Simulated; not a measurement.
**Ca3SiC (element-swapped structure): how the settings move a relaxation**

Question: which choices in the input matter for Ca3SiC (element-swapped structure)?

Program: an electronic-structure code. Level of theory: reference: DFT r2SCAN, plane waves, PAW, scalar-relativistic, no spin polarisation. These are calculated values, not measurements.

## 1. Starting point

It takes space group Pm-3m (No. 221, cubic). The conventional cell has a = 4.687 Å, b = 4.687 Å, c = 4.687 Å, α = 90.00°, β = 90.00°, γ = 90.00°. Around Ca (site symmetry 4/mmm) lie 2 C at 2.34 Å and 8 Ca at 3.31 Å and 4 Si at 3.31 Å. C (site symmetry m-3m) has 6 Ca at 2.34 Å as nearest neighbours. Si (site symmetry m-3m) has 12 Ca at 3.31 Å as nearest neighbours.

Coordinates:

```
CELL_PARAMETERS angstrom
4.68668 0.00000 0.00000
0.00000 4.68668 0.00000
0.00000 0.00000 4.68668
ATOMIC_POSITIONS crystal
Ca 0.00000 0.50000 0.50000
Ca 0.50000 0.00000 0.50000
Ca 0.50000 0.50000 0.00000
C 0.50000 0.50000 0.50000
Si 0.00000 0.00000 0.00000
```

## 2. The reference run

input.yaml

```yaml
crystal:
  lattice:
    - [4.686683, 0.0, 0.0]
    - [0.0, 4.686683, 0.0]
    - [0.0, 0.0, 4.686683]
  atoms:
    - { symbol: Ca, position: [0.0, 0.5, 0.5] }
    - { symbol: Ca, position: [0.5, 0.0, 0.5] }
    - { symbol: Ca, position: [0.5, 0.5, 0.0] }
    - { symbol: C, position: [0.5, 0.5, 0.5] }
    - { symbol: Si, position: [0.0, 0.0, 0.0] }
  symmetry: { tolerance: 0.0003 }
kpoints:
  mp_grid: { grid: [4, 4, 4], shift: [0, 0, 0] }
magnetization:
  spin_polarized: false
scf:
  occupations: { method: fermi_dirac, width: 0.0129 }
hamiltonian:
  pseudopotentials: { kind: paw }
  xc: r2scan
basis:
  ecutwfc: 500
output:
  forces: true
  stress: true
  eigenvalues: true
  write_density: true
  write_potential: true
  elf: true
  volumetric_format: npy
relax:
  max_steps: 40
  cell: {}
```

On the command line:

```console
$ dft run input.yaml --threads 1 --pin off --max-ram 2560MiB --backend cpu --events-out ev --progress --plain --runs-dir out
```

Log, cut to the lines that bear on the results:

```text
Warning: RAYON_NUM_THREADS=1 ignored (pool sized by the plan → 1); use --threads N
[...]
Pseudopotentials: kind: paw
Pseudopotential: Ca, paw, valence charge 10, recommended cutoff 500 eV (meta_gga), Ca.paw
Pseudopotential: C, paw, valence charge 4, recommended cutoff 500 eV (meta_gga), C.paw
Pseudopotential: Si, paw, valence charge 4, recommended cutoff 500 eV (meta_gga), Si.paw
Functional definition: r2SCAN
[...]
Crystal: 5 atoms, lattice volume = 102.943 Å³
Basis set: ecut = 500 eV, 2601 PW (Γ), exchange–correlation on 144×144×144 points (64 copies of the dense FFT grid, shifted against one another)
Bands: 24, of which v1, the nominal top of the filled ones, is band 19 counted from 1 (18 counted from 0)
Symmetry: 48 space group operations
Space group: Pm-3m (ITA 221), of the structure as read, at distance tolerance 1.4e-3 Å
k-points: 10 of 64
[...]
SCF iter   1: F=—  HF=-6354.916876 eV  |F-HF|=—  |Δ(HF+E_count)|=         —  Δρ=1.80e-2  dr2=1.15e0  dr2_τ=4.61e-2  ethr=1.77e-3  ⟨swp⟩=8.3  Hψ=1275  notcnv=0
[...]
relax step   1: F+E_penalty+E_count = -6355.06061638 eV  Δ(F+E_penalty+E_count) = +0.000e0 eV  max|allowed force component| = 2.656e-29 eV/Å  Δτ_max = 0.0000 Å  P = +9.907 GPa  Ω = 102.943 Å³  (10 SCF iters, dr2 threshold 1.00e-7 eV, accepted)
[...]
SCF converged after 8 iterations
Free energy (F): -6355.513472 eV
[...]
E sigma→0 (E₀):  -6355.508276 eV
Entropy (-TS):   -0.010392 eV (-2.078 meV/atom)
Fermi energy:    6.047228 eV
[...]
--- Forces (eV/Å), atoms counted from 1 ---
  atom   1  Ca    -0.00000000    -0.00000000    -0.00000000
  atom   2  Ca    -0.00000000     0.00000000    -0.00000000
  atom   3  Ca    -0.00000000     0.00000000     0.00000000
  atom   4  C     -0.00000000     0.00000000     0.00000000
  atom   5  Si     0.00000000    -0.00000000     0.00000000
[...]
--- Stress (GPa, compression-positive) ---
        0.012419      -0.000000       0.000000
       -0.000000       0.012419      -0.000000
        0.000000      -0.000000       0.012419
  P = ⅓ Tr σ = 0.0124 GPa (0.124 kbar)
--- Band table (eV; the first three rows and the last of 10) ---
[... band rows left out ...]
[...]
--- Relaxed structure (4 steps of the walk, 4 accepted, 1 SCFs on fresh bases) ---
  F+E_penalty+E_count = -6355.51347155 eV   max|allowed force component| = 1.300e-29 eV/Å   (the final SCF, on the basis selected at the relaxed cell)
  cell:  # Å, volume = 119.4803 Å³
    - [4.925293657345596, -1.7052504715928653e-33, -2.3432147656711372e-33]
    - [-1.5768551419670494e-33, 4.925293657345596, -2.1265476469275726e-34]
    - [-2.375313598077591e-33, -1.6450651608307639e-34, 4.925293657345596]
  atoms:
    - { symbol: Ca, position: [-2.6454048667308363e-35, 0.5, 0.5] }
    - { symbol: Ca, position: [0.5, 1.2135473781832336e-35, 0.5] }
    - { symbol: Ca, position: [0.5, 0.5, 1.0273416958101735e-36] }
    - { symbol: C, position: [0.5, 0.5, 0.5] }
    - { symbol: Si, position: [8.312906555292482e-35, -2.6978420991057923e-35, -1.969071583653824e-36] }
```

Wall time 28 s (1 thread of Intel Xeon Platinum 8375C at 2.90GHz (Ice Lake), shared host); peak memory 0.71 GiB.

## 3. Changed: mp_grid.shift [0.5, 0.5, 0.5]

Changes to input.yaml since step 2:

```diff
@@ -13,3 +13,3 @@
 kpoints:
-  mp_grid: { grid: [4, 4, 4], shift: [0, 0, 0] }
+  mp_grid: { grid: [4, 4, 4], shift: [0.5, 0.5, 0.5] }
 magnetization:
```

On the command line:

```console
$ dft run input.yaml --threads 1 --pin off --max-ram 2560MiB --backend cpu --events-out ev --progress --plain --runs-dir out
```

Log, cut to the lines that bear on the results:

```text
Warning: RAYON_NUM_THREADS=1 ignored (pool sized by the plan → 1); use --threads N
[...]
[... 5 set-up lines as earlier in the session ...]
[...]
Crystal: 5 atoms, lattice volume = 102.943 Å³
Basis set: ecut = 500 eV, 2601 PW (Γ), exchange–correlation on 144×144×144 points (64 copies of the dense FFT grid, shifted against one another)
Bands: 24, of which v1, the nominal top of the filled ones, is band 19 counted from 1 (18 counted from 0)
[... 2 set-up lines as earlier in the session ...]
k-points: 4 of 64
[...]
--- Stress (GPa, compression-positive) ---
        0.000758       0.000000      -0.000000
        0.000000       0.000758      -0.000000
       -0.000000      -0.000000       0.000758
  P = ⅓ Tr σ = 0.0008 GPa (0.008 kbar)
--- Band table (eV) ---
[... band rows left out ...]
[...]
--- Relaxed structure (4 steps of the walk, 4 accepted, 2 SCFs on fresh bases) ---
  F+E_penalty+E_count = -6355.53558891 eV   max|allowed force component| = 8.572e-30 eV/Å   (the final SCF, on the basis selected at the relaxed cell)
  cell:  # Å, volume = 119.3919 Å³
    - [4.924078486652957, 1.6851887013388314e-33, -1.4123486258839729e-33]
    - [1.941979360590463e-33, 4.924078486652957, 0.0]
    - [-1.4123486258839729e-33, 0.0, 4.924078486652957]
  atoms:
    - { symbol: Ca, position: [-1.5666960861109273e-35, 0.5, 0.5] }
    - { symbol: Ca, position: [0.5, 6.656318070761293e-36, 0.5] }
    - { symbol: Ca, position: [0.5, 0.5, -9.964066839223705e-48] }
    - { symbol: C, position: [0.5, 0.5, 0.5] }
    - { symbol: Si, position: [1.3441053853627169e-35, -3.3495619874151224e-36, 2.1402951995831515e-36] }
```

It took 21 s on 1 thread of Intel Xeon Platinum 8375C at 2.90GHz (Ice Lake), shared host; peak memory 0.67 GiB.

Changing the k-point mesh moves the energy by -4.4 meV/atom, and the final volume goes from 119.48 to 119.39 Å³. The energy is not variational in the mesh, so the sign tells nothing.

## 4. Variant: pseudopotentials.kind nc, dispersion d3bj

Changes to input.yaml since step 2:

```diff
@@ -19,4 +19,5 @@
 hamiltonian:
-  pseudopotentials: { kind: paw }
+  pseudopotentials: { kind: nc }
   xc: r2scan
+  dispersion: d3bj
 basis:
@@ -27,6 +28,2 @@
   eigenvalues: true
-  write_density: true
-  write_potential: true
-  elf: true
-  volumetric_format: npy
 relax:
```

On the command line:

```console
$ dft run input.yaml --threads 1 --pin off --max-ram 2560MiB --backend cpu --events-out ev --progress --plain --runs-dir out
```

Log, cut to the lines that bear on the results:

```text
Warning: basis.ecutwfc = 500 eV is below the records' recommended 1260 eV, and the density's cutoff is lower with it unless basis.ecutrho_ratio is high enough to keep the records' density cutoff: compare with a run at a higher cutoff
Warning: the engine holds no damping parameters fitted to this dispersion correction and functional, so the run takes those fitted to r2scan beside the three-body term, which d3bj leaves out (hamiltonian.dispersion, under Limitations)
Warning: RAYON_NUM_THREADS=1 ignored (pool sized by the plan → 1); use --threads N
[...]
Pseudopotentials: kind: nc
Pseudopotential: Ca, nc, valence charge 10, recommended cutoff 1260 eV (normal), Ca.nc.paw
Pseudopotential: C, nc, valence charge 4, recommended cutoff 1200 eV (normal), C.nc.paw
Pseudopotential: Si, nc, valence charge 4, recommended cutoff 489.804952 eV (normal), Si.nc.paw
[... 1 set-up line as earlier in the session ...]
[...]
Crystal: 5 atoms, lattice volume = 102.943 Å³
Basis set: ecut = 500 eV, 2601 PW (Γ), exchange–correlation on 144×144×144 points (64 copies of the dense FFT grid, shifted against one another)
[...]
  atom   3  Ca     0.00000000     0.00000000     0.00000000
  atom   4  C      0.00000000     0.00000000     0.00000000
  atom   5  Si     0.00000000     0.00000000    -0.00000000
[...]
--- Stress (GPa, compression-positive) ---
        0.039903      -0.000000       0.000000
       -0.000000       0.039903      -0.000000
        0.000000      -0.000000       0.039903
  P = ⅓ Tr σ = 0.0399 GPa (0.399 kbar)
--- Band table (eV; the first three rows and the last of 10) ---
[... band rows left out ...]
[...]
--- Relaxed structure (10 steps of the walk, 10 accepted, 4 SCFs on fresh bases) ---
  F+E_penalty+E_count = -3505.45289466 eV   max|allowed force component| = 2.184e-29 eV/Å   (the final SCF, on the basis selected at the relaxed cell)
  cell:  # Å, volume = 119.3176 Å³
    - [4.9230567434218875, -7.622951560703944e-33, 2.32716534946791e-34]
    - [-9.163695516213733e-33, 4.9230567434218875, 2.0543252740130515e-33]
    - [7.462978534500539e-34, 2.0543252740130515e-33, 4.9230567434218875]
  atoms:
    - { symbol: Ca, position: [-2.4399365270242995e-35, 0.5, 0.5] }
    - { symbol: Ca, position: [0.5, 1.179302654895493e-35, 0.5] }
    - { symbol: Ca, position: [0.5, 0.5, 3.4244723218123615e-37] }
    - { symbol: C, position: [0.5, 0.5, 0.5] }
    - { symbol: Si, position: [2.0118774876178655e-35, -3.2457576703217674e-35, 7.705062720874867e-37] }
```

Wall time 76 s (1 thread of Intel Xeon Platinum 8375C at 2.90GHz (Ice Lake), shared host); peak memory 0.65 GiB.

A change of potentials puts the total energy on another scale; the final volume goes from 119.48 to 119.32 Å³. The dispersion term changed too. The cutoff is far under what these potentials recommend, so these values carry a basis error that can be large.

## 5. Variant: ecutwfc 44.1 Ry

Changes to input.yaml since step 2:

```diff
@@ -22,3 +22,3 @@
 basis:
-  ecutwfc: 500
+  ecutwfc: "44.1 Ry"
 output:
@@ -27,6 +27,2 @@
   eigenvalues: true
-  write_density: true
-  write_potential: true
-  elf: true
-  volumetric_format: npy
 relax:
```

On the command line:

```console
$ dft run input.yaml --threads 1 --pin off --max-ram 2560MiB --backend cpu --events-out ev --progress --plain --runs-dir out
```

Log, cut to the lines that bear on the results:

```text
Warning: RAYON_NUM_THREADS=1 ignored (pool sized by the plan → 1); use --threads N
[...]
[... 5 set-up lines as earlier in the session ...]
[...]
Crystal: 5 atoms, lattice volume = 102.943 Å³
Basis set: ecut = 600.0110667240353 eV, 3407 PW (Γ), exchange–correlation on 160×160×160 points (64 copies of the dense FFT grid, shifted against one another)
Bands: 24, of which v1, the nominal top of the filled ones, is band 19 counted from 1 (18 counted from 0)
[... 2 set-up lines as earlier in the session ...]
k-points: 10 of 64
[...]
        0.001916      -0.000000       0.000000
       -0.000000       0.001916       0.000000
        0.000000       0.000000       0.001916
  P = ⅓ Tr σ = 0.0019 GPa (0.019 kbar)
--- Band table (eV; the first three rows and the last of 10) ---
[... band rows left out ...]
[...]
--- Relaxed structure (4 steps of the walk, 4 accepted, 1 SCFs on fresh bases) ---
  F+E_penalty+E_count = -6355.51688264 eV   max|allowed force component| = 7.481e-30 eV/Å   (the final SCF, on the basis selected at the relaxed cell)
  cell:  # Å, volume = 119.5040 Å³
    - [4.925619630391872, -6.018531076210112e-34, 2.182720603638867e-33]
    - [-7.302484372468269e-34, 4.925619630391872, -1.2839532962581572e-34]
    - [2.69630192214213e-33, -1.2839532962581572e-34, 4.925619630391872]
  atoms:
    - { symbol: Ca, position: [-3.7754807321371657e-35, 0.5, 0.5] }
    - { symbol: Ca, position: [0.5, 6.142647222772746e-36, 0.5] }
    - { symbol: Ca, position: [0.5, 0.5, -2.5683542396425223e-36] }
    - { symbol: C, position: [0.5, 0.5, 0.5] }
    - { symbol: Si, position: [6.840383457923876e-35, -7.287705154683198e-36, 4.708649439160299e-36] }
```

Wall time 30 s (1 thread of Intel Xeon Platinum 8375C at 2.90GHz (Ice Lake), shared host); peak memory 0.8 GiB.

Changing the cutoff moves the energy by -0.7 meV/atom. More plane waves (600.011 against 500 eV) lower the energy, so the reference carries about that much basis error.

## 6. Changed: occupations.method tetrahedron, f_tol 0.005, max_displacement 0.1, width left out

Changes to input.yaml since step 2:

```diff
@@ -17,3 +17,3 @@
 scf:
-  occupations: { method: fermi_dirac, width: 0.0129 }
+  occupations: { method: tetrahedron }
 hamiltonian:
@@ -27,6 +27,2 @@
   eigenvalues: true
-  write_density: true
-  write_potential: true
-  elf: true
-  volumetric_format: npy
 relax:
@@ -34 +30,3 @@
   cell: {}
+  f_tol: 0.005
+  max_displacement: 0.1
```

On the command line:

```console
$ dft run input.yaml --threads 1 --pin off --max-ram 2560MiB --backend cpu --events-out ev --progress --plain --runs-dir out
```

Log, cut to the lines that bear on the results:

```text
Warning: relax: with tetrahedron occupations the Hellmann–Feynman forces and the energy need not agree along the walk (scf.occupations.method in the input reference, under Limitations); prefer a smearing scheme for the relaxation and re-run the relaxed geometry with tetrahedron [...]
Warning: output.forces, output.stress, relax.cell or npt_langevin: where a Kohn–Sham band that disperses or a degenerate level is filled in part under the method tetrahedron, the forces or the stress that this run publishes need not agree with its energy (scf.occupations.method in the [...]
Warning: RAYON_NUM_THREADS=1 ignored (pool sized by the plan → 1); use --threads N
band count auto-derived: 25 (N_el = 38.0; filled up to band 19; 24 by the electrons, moments and atoms)
[...]
[... 5 set-up lines as earlier in the session ...]
[...]
Crystal: 5 atoms, lattice volume = 102.943 Å³
[...]
  atom   2  Ca     0.00000000     0.00000000     0.00000000
  atom   3  Ca    -0.00000000    -0.00000000     0.00000000
  atom   4  C     -0.00000000     0.00000000    -0.00000000
  atom   5  Si    -0.00000000     0.00000000    -0.00000000
[...]
--- Stress (GPa, compression-positive) ---
        0.013787       0.000000      -0.000000
        0.000000       0.013787      -0.000000
       -0.000000      -0.000000       0.013787
  P = ⅓ Tr σ = 0.0138 GPa (0.138 kbar)
--- Band table (eV; the first three rows and the last of 10) ---
[... band rows left out ...]
[...]
--- Relaxed structure (4 steps of the walk, 4 accepted, 1 SCFs on fresh bases) ---
  F+E_penalty+E_count = -6355.58488024 eV   max|allowed force component| = 7.695e-30 eV/Å   (the final SCF, on the basis selected at the relaxed cell)
  cell:  # Å, volume = 119.8621 Å³
    - [4.930534390817285, -2.9530925813937618e-33, 5.135813185032629e-34]
    - [-2.8246972517679458e-33, 4.930534390817285, 1.6049416203226965e-35]
    - [4.49383653690355e-34, -4.81482486096809e-35, 4.930534390817287]
  atoms:
    - { symbol: Ca, position: [-3.7583583705373174e-35, 0.5, 0.5] }
    - { symbol: Ca, position: [0.5, 4.7728582951334726e-36, 0.5] }
    - { symbol: Ca, position: [0.5, 0.5, -2.5683542395248244e-36] }
    - { symbol: C, position: [0.5, 0.5, 0.5] }
    - { symbol: Si, position: [1.1073887362776325e-34, -3.3067560834175104e-36, 5.992826558916169e-36] }
```

It took 23 s on 1 thread of Intel Xeon Platinum 8375C at 2.90GHz (Ice Lake), shared host; peak memory 0.7 GiB.

Changing the smearing, convergence setting and walk settings moves the energy by -15.3 meV/atom (σ→0 values), and the final volume goes from 119.48 to 119.86 Å³.

## 7. All runs together

```tsv
run	ending	energy change	pressure (GPa)	gap (eV)	force (eV/Å)	cycles	time
reference	converged	0	0.0	0.00	0.00	44	28 s
1: mp_grid.shift [0.5, 0.5, 0.5]	converged	-4.4 meV/atom	0.0	0.00	0.00	44	21 s
2: pseudopotentials.kind nc, dispersion d3bj	converged	not comparable	0.0	0.00	0.00	127	76 s
3: ecutwfc 44.1 Ry	converged	-0.7 meV/atom	0.0	0.00	0.00	45	30 s
4: occupations.method tetrahedron, f_tol 0.005, max_displacement 0.1, width left out	converged	-15.3 meV/atom (σ→0)	0.0	0.00	0.00	50	23 s
```

Times don't compare one to one where runs were asked for different outputs or read a saved state (see the inputs); cycles may leave out searches for a lower state.

What this shows: Run 2 ran under the cutoff that the potentials recommend, as the log warns, so basis error is mixed into its values, and swamps them where the cutoff is far short.

Caveats on the reference run: its mesh is coarse for a cell with so small a gap or none.
